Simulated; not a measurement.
# Ta4Br: what a guessed cell relaxes into, part 3 of 3

The task: take a trial cell of Ta4Br to zero force and stress.

DFT PBE, scalar-relativistic, plane waves, PAW.

### Step 6. Final relaxation

The end of the coarse run is made exact in the group found at a tolerance of 0.06 Å and reduced to its primitive cell.

Input file input.yaml:

```yaml
crystal:
  lattice:
    - [4.9776357154, 0.0, 0.0]
    - [0.0, 4.9776357154, 0.0]
    - [0.0, 0.0, 4.9776357154]
  atoms:
    - { symbol: Ta, position: [0.5, 0.0, 0.0] }
    - { symbol: Ta, position: [0.0, 0.5, 0.0] }
    - { symbol: Ta, position: [0.0, 0.0, 0.5] }
    - { symbol: Ta, position: [0.0, 0.0, 0.0] }
    - { symbol: Br, position: [0.5, 0.5, 0.5] }
basis:
  ecutwfc: 420
kpoints:
  mp_grid: { grid: [8, 8, 8] }
hamiltonian:
  xc: pbe
scf:
  occupations: { method: gaussian, width: 0.1 }
output:
  forces: true
  stress: true
  eigenvalues: true
relax:
  adjacent_minimum: "off"
  f_tol: 0.01
  max_steps: 80
  cell: { stress_tol: 0.05 }
```

Run with:

```
$ dft run input.yaml --threads 1 --pin off --max-ram 2560MiB --backend cpu --events-out ev --progress --plain --runs-dir out
```

The program printed:

```text
Warning: RAYON_NUM_THREADS=1 ignored (pool sized by the plan → 1); use --threads N
Engine: dft, aarch64-unknown-linux-gnu
Pseudopotentials: kind: paw
Pseudopotential: Ta, paw, valence charge 13, recommended cutoff 420 eV (normal), Ta.paw
Pseudopotential: Br, paw, valence charge 7, recommended cutoff 420 eV (normal), Br.paw
Functional definition: PBE
  parameter kappa = 0.804
  parameter beta = 0.06672455060314922
  exchange = pbe_x(kappa = kappa, mu = beta*pi^2/3)
  correlation = pbe_c(beta = beta)
Crystal: 5 atoms, lattice volume = 123.330 Å³
Basis set: ecut = 420 eV, 2469 PW (Γ), exchange–correlation on 72×72×72 points (8 copies of the dense FFT grid, shifted against one another)
Bands: 36, of which v1, the nominal top of the filled ones, is band 30 counted from 1 (29 counted from 0)
Symmetry: 48 space group operations
Space group: Pm-3m (ITA 221), of the structure as read, at distance tolerance 5.0e-5 Å
k-points: 35 of 512
Non-local potential: Ta, projectors of the file, l = 0: 3, l = 1: 2, l = 2: 2, l = 3: 1
Non-local potential: Br, projectors of the file, l = 0: 2, l = 1: 2, l = 2: 2
PAW form: soft (Blöchl's): semilocal exchange-correlation on the pseudo side does not see the compensation charge
PAW one-centre angular grid: Ta, 590 points (default); XC on 64 Gauss nodes
PAW one-centre angular grid: Br, 110 points (default); XC on 64 Gauss nodes
Initial density: superposition of atomic densities (neutral atoms: chi_scale 0, normalization atom), corrected by the library's trained network
Initial wavefunctions: pseudopotential atomic-orbital guess
Functional: x = pbe(κ = 0.804, μ = 0.2195149727645171), c = pbe(β = 0.06672455060314922)
SCF iter   1: F=—  HF=-42503.123519 eV  |F-HF|=—  |Δ(HF+E_count)|=         —  Δρ=1.31e-2  dr2=5.32e-1  ethr=1.77e-3  ⟨swp⟩=6.2  Hψ=5010  notcnv=0
preconditioner: auto → Kerker (q_TF=auto, 2.413 Å⁻¹)  [metal: Δε(μ)=0.018 eV  Ē_g=4.542 eV  σ=0.100 eV  W_gap=0.10  n_scr=26 (ndim 8)  ℏωp=17.4 eV  f_vac=0.000  D(μ)=3.94/eV (n_scr^D=26)]
SCF iter   2: F=—  HF=-42503.066043 eV  |F-HF|=—  |Δ(HF+E_count)|=   5.75e-2  Δρ=7.79e-3  dr2=1.99e-1  ethr=9.01e-4  ⟨swp⟩=1.4  Hψ=1563  notcnv=0
SCF iter   3: F=—  HF=-42503.031635 eV  |F-HF|=—  |Δ(HF+E_count)|=   3.44e-2  Δρ=1.45e-3  dr2=6.90e-3  ethr=3.37e-4  ⟨swp⟩=2.0  Hψ=1520  notcnv=0  defer=3
SCF iter   4: F=—  HF=-42503.030391 eV  |F-HF|=—  |Δ(HF+E_count)|=   1.24e-3  Δρ=5.46e-4  dr2=5.84e-4  ethr=1.17e-5  ⟨swp⟩=2.0  Hψ=1837  notcnv=0  defer=20
SCF iter   5: F=—  HF=-42503.030358 eV  |F-HF|=—  |Δ(HF+E_count)|=   3.30e-5  Δρ=1.23e-4  dr2=1.47e-5  ethr=9.91e-7  ⟨swp⟩=2.0  Hψ=1639  notcnv=0  defer=20
SCF iter   6: F=—  HF=-42503.030386 eV  |F-HF|=—  |Δ(HF+E_count)|=   2.81e-5  Δρ=1.79e-5  dr2=3.38e-7  ethr=2.49e-8  ⟨swp⟩=2.0  Hψ=1712  notcnv=0  defer=20
SCF iter   7: F=-42503.030386 eV  HF=-42503.030386 eV  |F-HF|=2.69e-9  |Δ(HF+E_count)|=   2.84e-7  Δρ=3.26e-6  dr2=1.74e-8  ethr=1.69e-10  ⟨swp⟩=9.8  Hψ=5418  notcnv=0
SCF 1 converged in 7 iterations: F = -42503.030386 eV  dr2 = 1.74e-8
relax step   1: F+E_penalty+E_count = -42503.03038633 eV  Δ(F+E_penalty+E_count) = +0.000e0 eV  max|allowed force component| = 1.365e-29 eV/Å  Δτ_max = 0.0000 Å  P = +0.528 GPa  Ω = 123.330 Å³  (7 SCF iters, dr2 threshold 1.00e-7 eV, accepted)
Crystal: 5 atoms, lattice volume = 124.450 Å³
Initial density: handed on by an earlier stage of this run
Initial wavefunctions: those handed on with the density
iter 1 solved again at ethr=2.79e-5 eV; its pass at ethr=3.10e-3 eV (dr2=1.65e-2 eV) is discarded
SCF iter   1: F=—  HF=-42503.033818 eV  |F-HF|=—  |Δ(HF+E_count)|=         —  Δρ=1.74e-3  dr2=1.66e-2  ethr=2.79e-5  ⟨swp⟩=1.1  Hψ=5002  notcnv=0
preconditioner: auto → Kerker (q_TF=auto, 2.409 Å⁻¹)  [metal: Δε(μ)=0.015 eV  Ē_g=4.570 eV  σ=0.100 eV  W_gap=0.09  n_scr=26 (ndim 8)  ℏωp=17.3 eV  f_vac=0.000  D(μ)=6.04/eV (n_scr^D=56)]
SCF iter   2: F=—  HF=-42503.031896 eV  |F-HF|=—  |Δ(HF+E_count)|=   1.92e-3  Δρ=9.38e-4  dr2=5.39e-3  ethr=2.79e-5  ⟨swp⟩=1.3  Hψ=1279  notcnv=0
SCF iter   3: F=—  HF=-42503.030911 eV  |F-HF|=—  |Δ(HF+E_count)|=   9.85e-4  Δρ=2.57e-4  dr2=3.30e-4  ethr=9.13e-6  ⟨swp⟩=1.8  Hψ=1418  notcnv=0
SCF iter   4: F=—  HF=-42503.030871 eV  |F-HF|=—  |Δ(HF+E_count)|=   4.00e-5  Δρ=7.78e-5  dr2=1.07e-5  ethr=5.60e-7  ⟨swp⟩=2.0  Hψ=1551  notcnv=0
iter 5 did not close the SCF: its close was put off for the readings that it lacked (scf_convergence_deferred on its scf_iter line)
SCF iter   5: F=-42503.030871 eV  HF=-42503.030871 eV  |F-HF|=1.25e-7  |Δ(HF+E_count)|=   4.70e-8  Δρ=1.45e-5  dr2=2.09e-7  ethr=1.82e-8  ⟨swp⟩=2.0  Hψ=1710  notcnv=0
SCF iter   6: F=-42503.030871 eV  HF=-42503.030871 eV  |F-HF|=1.26e-9  |Δ(HF+E_count)|=   1.69e-7  Δρ=2.23e-6  dr2=6.86e-9  ethr=3.54e-10  ⟨swp⟩=4.2  Hψ=5136  notcnv=0
SCF 2 converged in 6 iterations: F = -42503.030871 eV  dr2 = 6.86e-9
relax step   2: F+E_penalty+E_count = -42503.03087133 eV  Δ(F+E_penalty+E_count) = -4.850e-4 eV  max|allowed force component| = 1.809e-29 eV/Å  Δτ_max = 0.0000 Å  P = -0.306 GPa  Ω = 124.450 Å³  energy of the carried Pulay correction = -2.660e-4 eV  (6 SCF iters, dr2 threshold 5.00e-7 eV, accepted)
Crystal: 5 atoms, lattice volume = 124.036 Å³
iter 1 solved again at ethr=3.73e-6 eV; its pass at ethr=3.10e-3 eV (dr2=2.20e-3 eV) is discarded
SCF iter   1: F=—  HF=-42503.031746 eV  |F-HF|=—  |Δ(HF+E_count)|=         —  Δρ=6.37e-4  dr2=2.22e-3  ethr=3.73e-6  ⟨swp⟩=1.1  Hψ=4995  notcnv=0
preconditioner: auto → Kerker (q_TF=auto, 2.411 Å⁻¹)  [metal: Δε(μ)=0.017 eV  Ē_g=4.569 eV  σ=0.100 eV  W_gap=0.10  n_scr=26 (ndim 8)  ℏωp=17.3 eV  f_vac=0.000  D(μ)=5.58/eV (n_scr^D=56)]
SCF iter   2: F=—  HF=-42503.031487 eV  |F-HF|=—  |Δ(HF+E_count)|=   2.59e-4  Δρ=3.44e-4  dr2=7.21e-4  ethr=3.73e-6  ⟨swp⟩=1.3  Hψ=1279  notcnv=0
SCF iter   3: F=—  HF=-42503.031356 eV  |F-HF|=—  |Δ(HF+E_count)|=   1.31e-4  Δρ=9.44e-5  dr2=4.52e-5  ethr=1.22e-6  ⟨swp⟩=1.8  Hψ=1415  notcnv=0
SCF iter   4: F=—  HF=-42503.031369 eV  |F-HF|=—  |Δ(HF+E_count)|=   1.33e-5  Δρ=2.91e-5  dr2=1.48e-6  ethr=7.67e-8  ⟨swp⟩=2.0  Hψ=1551  notcnv=0
iter 5 did not close the SCF: its close was put off for the readings that it lacked (scf_convergence_deferred on its scf_iter line)
SCF iter   5: F=-42503.031369 eV  HF=-42503.031369 eV  |F-HF|=1.53e-8  |Δ(HF+E_count)|=   2.38e-8  Δρ=5.29e-6  dr2=2.82e-8  ethr=2.51e-9  ⟨swp⟩=2.0  Hψ=1726  notcnv=0
SCF iter   6: F=-42503.031369 eV  HF=-42503.031369 eV  |F-HF|=2.18e-11  |Δ(HF+E_count)|=   2.25e-8  Δρ=8.39e-7  dr2=1.10e-9  ethr=4.77e-11  ⟨swp⟩=3.4  Hψ=4315  notcnv=0
SCF 3 converged in 6 iterations: F = -42503.031369 eV  dr2 = 1.10e-9
relax step   3: F+E_penalty+E_count = -42503.03136900 eV  Δ(F+E_penalty+E_count) = -4.977e-4 eV  max|allowed force component| = 1.220e-29 eV/Å  Δτ_max = 0.0000 Å  P = -0.003 GPa  Ω = 124.036 Å³  energy of the carried Pulay correction = -1.680e-4 eV  (6 SCF iters, dr2 threshold 2.34e-7 eV, accepted)
Initial wavefunctions: pseudopotential atomic-orbital guess (no wavefunctions were taken with the density)
iter 1 solved again at ethr=2.04e-8 eV; its pass at ethr=3.10e-3 eV (dr2=1.20e-5 eV) is discarded
SCF iter   1: F=—  HF=-42503.031462 eV  |F-HF|=—  |Δ(HF+E_count)|=         —  Δρ=8.03e-5  dr2=1.74e-7  ethr=2.04e-8  ⟨swp⟩=4.5  Hψ=9558  notcnv=0
preconditioner: auto → Kerker (q_TF=auto, 2.411 Å⁻¹)  [metal: Δε(μ)=0.002 eV  Ē_g=4.576 eV  σ=0.100 eV  W_gap=0.01  n_scr=26 (ndim 8)  ℏωp=17.3 eV  f_vac=0.000  D(μ)=5.70/eV (n_scr^D=56)]
SCF iter   2: F=—  HF=-42503.031524 eV  |F-HF|=—  |Δ(HF+E_count)|=   6.13e-5  Δρ=4.07e-5  dr2=4.51e-8  ethr=2.95e-10  ⟨swp⟩=2.0  Hψ=1472  notcnv=0
SCF iter   3: F=—  HF=-42503.031537 eV  |F-HF|=—  |Δ(HF+E_count)|=   1.34e-5  Δρ=2.95e-7  dr2=5.99e-11  ethr=7.64e-11  ⟨swp⟩=1.1  Hψ=1262  notcnv=0
iter 4 did not close the SCF: its close was put off for the readings that it lacked (scf_convergence_deferred on its scf_iter line)
SCF iter   4: F=-42503.031537 eV  HF=-42503.031537 eV  |F-HF|=0.00e0  |Δ(HF+E_count)|=  2.18e-11  Δρ=1.17e-7  dr2=1.54e-11  ethr=1.00e-12  ⟨swp⟩=2.0  Hψ=1698  notcnv=0
iter 5 did not close the SCF: its close was put off for the readings that it lacked (scf_convergence_deferred on its scf_iter line)
SCF iter   5: F=-42503.031537 eV  HF=-42503.031537 eV  |F-HF|=1.46e-11  |Δ(HF+E_count)|=  1.46e-11  Δρ=5.34e-8  dr2=4.71e-12  ethr=1.00e-12  ⟨swp⟩=1.0  Hψ=1260  notcnv=0
iter 6 did not close the SCF: its close was put off for the readings that it lacked (scf_convergence_deferred on its scf_iter line)
SCF iter   6: F=-42503.031537 eV  HF=-42503.031537 eV  |F-HF|=7.28e-12  |Δ(HF+E_count)|=  7.28e-12  Δρ=2.14e-8  dr2=4.39e-13  ethr=1.00e-12  ⟨swp⟩=1.0  Hψ=1260  notcnv=0
iter 7 did not close the SCF: its close was put off for the readings that it lacked (scf_convergence_deferred on its scf_iter line)
SCF iter   7: F=-42503.031537 eV  HF=-42503.031537 eV  |F-HF|=7.28e-12  |Δ(HF+E_count)|=    0.00e0  Δρ=9.93e-9  dr2=9.24e-14  ethr=1.00e-12  ⟨swp⟩=1.0  Hψ=1260  notcnv=0
SCF iter   8: F=-42503.031537 eV  HF=-42503.031537 eV  |F-HF|=7.28e-12  |Δ(HF+E_count)|=    0.00e0  Δρ=2.19e-9  dr2=8.59e-15  ethr=1.00e-12  ⟨swp⟩=2.5  Hψ=3274  notcnv=0
SCF 4 converged in 8 iterations: F = -42503.031537 eV  dr2 = 8.59e-15
relax step   4: F+E_penalty+E_count = -42503.03153721 eV  Δ(F+E_penalty+E_count) = -1.682e-4 eV  max|allowed force component| = 2.472e-29 eV/Å  Δτ_max = 0.0000 Å  P = -0.001 GPa  Ω = 124.036 Å³  stress off target by 1.42e-3 GPa  SCF on the basis re-selected at this cell (its energy is not comparable with the rows above)  (8 SCF iters)
basis re-selected at this cell: Δ(F+E_penalty+E_count) = -1.682e-4 eV, ΔP = +0.001 GPa vs the last step (what re-selecting the basis moved, of the pressure what is left beyond the Pulay correction that the steps carried, after the strain that the cell walked since its last selection, with what the two solves' SCF thresholds leave and, on support functions, any second-order correction that the steps lacked; it is no measure of the basis error at this ecutwfc). This SCF's stress stands 1.42e-3 GPa from its target on what of the cell is left free (relax.cell.stress_tol is 5.00e-2 GPa) and its largest allowed force component is 2.47e-29 eV/Å (relax.f_tol is 1.00e-2 eV/Å): within both
SCF converged after 8 iterations
Free energy (F): -42503.031537 eV
Harris-Foulkes:  -42503.031537 eV  (|F-HF|=7.28e-12)
Internal energy: -42503.003057 eV  (E = F + TS)
E sigma→0 (E₀):  -42503.017297 eV
Entropy (-TS):   -0.028480 eV (-5.696 meV/atom)
Fermi energy:    11.864877 eV
--- Per-component energies (eV) ---
  E_band       = -769.757629
  E_kinetic    = 1587.497052
  E_local      = -4137.561508  (includes V_loc(G=0)·N_el)
  E_nonlocal   = 134.471889
  E_hartree    = 1508.691664
  E_xc         = -1129.112082
  E_vxc        = -907.825700  (∫ρ·V_xc dr)
  E_paw        = -35834.205605  (= ΣΔE_a)
  E_vpaw       = -463.723307  (= ΣTr[D̂ρ^β])
  E_aug_tail   = 0.000614  (compensation charges beyond the density's cutoff)
  E_ewald      = -4632.785081
  E_smearing   = -0.028480  (= −TS)
  E_closure    = -0.000000  (closes the sum)
  Σ components = -42503.031537   (vs F -42503.031537, Δ=0.00e0)
--- Forces (eV/Å), atoms counted from 1 ---
  atom   1  Ta     0.00000000    -0.00000000     0.00000000
  atom   2  Ta     0.00000000     0.00000000     0.00000000
  atom   3  Ta     0.00000000    -0.00000000    -0.00000000
  atom   4  Ta    -0.00000000     0.00000000     0.00000000
  atom   5  Br     0.00000000     0.00000000     0.00000000
  max |Σ_I F_I| component: 6.57e-29 eV/Å
--- Stress (GPa, compression-positive) ---
       -0.001418      -0.000000       0.000000
       -0.000000      -0.001418      -0.000000
       -0.000000      -0.000000      -0.001418
  P = ⅓ Tr σ = -0.0014 GPa (-0.014 kbar)
--- Band table (eV; the first three rows and the last of 35) ---
  k-point 0: bands = ["-56.6520", "-56.6241", "-56.6241", "-54.5130", "-23.6569", "-23.6569", "-23.6569", "-23.1641", "-23.1641", "-23.1641", "-23.1418", "-23.1418", "-23.1418", "-20.6521", "-20.6521", "-20.6521", "-4.0664", "5.8344", "7.7823", "7.7823", "7.7823", "8.1710", "8.1710", "8.1710", "8.5512", "8.5512", "10.2136", "10.2944", "10.2944", "12.7170", "12.7170", "12.7170", "14.5419", "14.7205", "14.7205", "14.7205"]
  k-point 1: bands = ["-56.6507", "-56.6244", "-56.6241", "-54.5142", "-23.6538", "-23.6538", "-23.5934", "-23.1649", "-23.1649", "-23.1642", "-23.1439", "-23.1439", "-23.1401", "-20.7427", "-20.6533", "-20.6533", "-4.0602", "5.8604", "7.6782", "7.6782", "7.6946", "8.1897", "8.3849", "8.3849", "8.5840", "8.7586", "10.3161", "10.3732", "10.5085", "12.6521", "12.7992", "12.7992", "13.8233", "13.8233", "14.0655", "14.3637"]
  k-point 2: bands = ["-56.6476", "-56.6252", "-56.6241", "-54.5171", "-23.6460", "-23.6460", "-23.4261", "-23.1677", "-23.1677", "-23.1645", "-23.1482", "-23.1482", "-23.1310", "-20.9796", "-20.6559", "-20.6559", "-4.0449", "5.8374", "7.5452", "7.5452", "7.7399", "8.2365", "8.6604", "8.8417", "8.8417", "9.1249", "10.6139", "10.6552", "11.0239", "12.4979", "12.7424", "12.7424", "13.1081", "13.1081", "13.2257", "13.8107"]
  k-point 34: bands = ["-56.6269", "-56.6269", "-56.6269", "-54.5377", "-23.2261", "-23.2261", "-23.2261", "-23.1234", "-23.1234", "-23.1234", "-23.0859", "-22.9896", "-22.9896", "-21.4256", "-21.4256", "-21.4256", "-3.9996", "7.2691", "7.2691", "7.2691", "8.9721", "8.9721", "8.9721", "10.8808", "11.1247", "11.5945", "11.5945", "11.5945", "11.9428", "11.9428", "11.9428", "12.8332", "12.8332", "12.8332", "13.3679", "13.3679"]
--- Relaxed structure (3 steps of the walk, 3 accepted, 1 SCFs on fresh bases) ---
  F+E_penalty+E_count = -42503.03153721 eV   max|allowed force component| = 2.472e-29 eV/Å   (the final SCF, on the basis selected at the relaxed cell)
  cell:  # Å, volume = 124.0363 Å³
    - [4.987117882241108, 3.611118645726066e-35, 1.2839532962581572e-34]
    - [3.611118645726066e-35, 4.987117882241108, 0.0]
    - [6.419766481290786e-35, 0.0, 4.987117882241108]
  atoms:
    - { symbol: Ta, position: [0.49999999999999994, 5.944812520387633e-37, -5.541774383423697e-38] }
    - { symbol: Ta, position: [-6.448610192204597e-37, 0.49999999999999994, -1.0579751096373165e-37] }
    - { symbol: Ta, position: [-4.433419506995416e-37, -6.045572052152554e-38, 0.49999999999999994] }
    - { symbol: Ta, position: [3.627343232741647e-37, 9.068358082884154e-38, 2.015190684901272e-38] }
    - { symbol: Br, position: [0.49999999999999994, 0.49999999999999994, 0.49999999999999994] }
```

Run time: 28 s. Hardware: 1 thread of Arm Neoverse V2, shared host; peak memory 0.43 GiB.

Relaxation path:

```
step  E - E(step 1) (eV/cell)  largest force component (eV/Å)  pressure (GPa)  volume (Å³)
   1                   0.0000                          0.0000            0.53       123.33
   2                  -0.0005                          0.0000           -0.31       124.45
   3                  -0.0010                          0.0000            0.00       124.04
   4                  -0.0012                          0.0000            0.00       124.04
```

Step 1 is the start. Step 4 repeats the geometry before it on a plane-wave basis chosen anew for that cell, so its energy need not be comparable with the rows above.

|  | before | after | change |
| --- | --- | --- | --- |
| a (Å) | 4.978 | 4.987 | +0.2 % |
| b (Å) | 4.978 | 4.987 | +0.2 % |
| c (Å) | 4.978 | 4.987 | +0.2 % |
| volume (Å³/atom) | 24.67 | 24.81 | +0.6 % |
| shortest distance (Å) | 2.489 | 2.494 | +0.2 % |
| space group (0.01 Å) | Pm-3m | Pm-3m | same |

Forces and stress were held to the start's 48 operations: a distortion of lower symmetry was not tested.

### Step 7. Summary of results

The summary covers parts 1 to 3. Changes of volume or cell count from the first structure of part 1.

| quantity | value |
| --- | --- |
| symmetry at the end (tolerance 0.05 Å) | space group Pm-3m (No. 221) |
| conventional cell | a = 4.987 Å, b = 4.987 Å, c = 4.987 Å, α = 90.00°, β = 90.00°, γ = 90.00° |
| volume | 24.81 Å³/atom |
| energy over the elements | +1.83 eV/atom |
| gap on the mesh | none (metal) |

In words: The space group Pm-3m (No. 221) is kept, and the volume per atom grows by 20.7 % from the first guess. The formation energy is positive, so the separate elements lie lower. No finished test with a distortion of lower symmetry is shown, so the end may be a saddle point. The runs treat Ta without spin-orbit coupling. A spin-polarised run here lost its starting moments, which speaks against magnetism, though one start doesn't rule it out. Other magnetic orders were not searched.
